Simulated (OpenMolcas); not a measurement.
# BeH2 (SMILES [H][Be][H]): MP2/pcseg-1

Aim: a structure relaxation of BeH2. 

The calculation is run with OpenMolcas 26.06.

## 1. The structure to begin with

BeH2: 3 atoms, total charge 0, spin state singlet. As SMILES, `[H][Be][H]`. The shape was changed from the relaxed one by the stated rule. The run starts from this shape.

Bond lengths: Be1–H2 1.337 Å, Be1–H3 1.319 Å. Angles: H2–Be1–H3 178.1°.

## 2. A geometry optimisation at MP2/pcseg-1

Contents of input.xyz:

```xyz
3

Be    -0.014474    -0.003036     0.016979
H      0.014785    -0.019048     1.353140
H     -0.000883     0.017374    -1.302131
```

Contents of job.inp:

```
* BeH2 MP2
&GATEWAY
BasLib=$CurrDir
Coord=input.xyz
Basis=pcseg-1
Group=NoSym
>>> EXPORT MOLCAS_MAXITER=40
>>> Do While
&SEWARD
&SCF
PrOrbitals=0
&MBPT2
Frozen=0
Grdt
&SLAPAF
>>> EndDo
```

The basis set pcseg-1 is read from a file made from the Basis Set Exchange's data (not shown).

Run with:

```
$ export MOLCAS_MEM=1860
$ pymolcas job.inp > job.log
```

Output:

```text
--- Start Module: gateway ---

                                              &GATEWAY

                       available to each process: 1.9 GB of memory, 1 thread

 Basis Set     1 Label: BE.PCSEG-1
 Basis set is read from library:.
 basistype.tbl is not found

 Basis Set     2 Label: H.PCSEG-1
 Basis set is read from library:.
 basistype.tbl is not found

++    Symmetry information:
      ---------------------

                    Character Table for C1

                             E
                    a        1  x, y, xy, Rz, z, xz, Ry, yz, Rx, I
--

++    Basis set information:
      ----------------------

      Basis set label: BE.PCSEG-1.........

      Electronic valence basis set:
      ------------------
      Associated Effective Charge   4.000000 au
      Associated Actual Charge      4.000000 au
      Nuclear Model: Point charge

[... 165 lines left out ...]
 *                                                       Final Results                                                       *
[... 101 lines left out ...]
       Total energy                         =      -15.8003556205 a.u.
[... 103 lines left out ...]
 Convergence criterion on energy change <=: 0.0E+00
[... 127 lines left out ...]
Iter      Energy       Change     Norm      Max    Element    Max     Element     Final Energy Update Update   Index
[... 84 lines left out ...]
 Geometry is converged in   3 iterations to a Minimum Structure
[... 135 lines left out ...]
++ Convergence information
[... 63 lines left out ...]
WARNING!
[... 54 lines left out ...]
      Dipole Moment (debye):
[... 11 lines left out ...]
       Zeroth-order energy (E0)             =       -7.8354568744 a.u.

       Shanks-type energy S1(E)             =      -15.8006722015 a.u.

       Data processing and timing information:

       Section                                              time(sec)
                                                          CPU  Elapsed

      Input data processing                              0.03      0.04
      Transformation of integrals                        0.01      0.01
      MBPT2 calculations (BJAI)                          0.06      0.09
      Total MBPT2 calculations                           0.10      0.14

--- Stop Module: last_energy /rc=_RC_ALL_IS_WELL_ ---
--- Module last_energy spent 1 second ---

>>> END DO

.##################.
.# Happy landing! #.
.##################.

    Timing: Wall=6.17 User=4.51 System=1.62
```

Run time: 6.6 s. Hardware: 1 thread of Arm Neoverse V1, shared host; peak memory 0.37 GiB.

Steps, from the record of the run:

```tsv
step	energy from the first frame kept (eV)	largest force (eV/Å)
0	0.0000	0.2845
1	-0.0013	0.0909
2	-0.0022	0.0109
```

After the run. Bond lengths: Be1–H2 1.324 Å, Be1–H3 1.324 Å. Angles: H2–Be1–H3 180.0°.

## 3. What came out

At MP2/pcseg-1:

```
                             quantity         value
              total energy at the end  -15.80044 Eh
   dipole moment (mean-field density)        0.00 D
  HOMO energy (Hartree–Fock orbitals)     -12.22 eV
  LUMO energy (Hartree–Fock orbitals)       2.08 eV
HOMO–LUMO gap (Hartree–Fock orbitals)      14.30 eV
                   correlation energy     -43.1 mEh
```

In words: At the final geometry: Bond lengths: Be1–H2 1.324 Å, Be1–H3 1.324 Å. Angles: H2–Be1–H3 180.0°. 
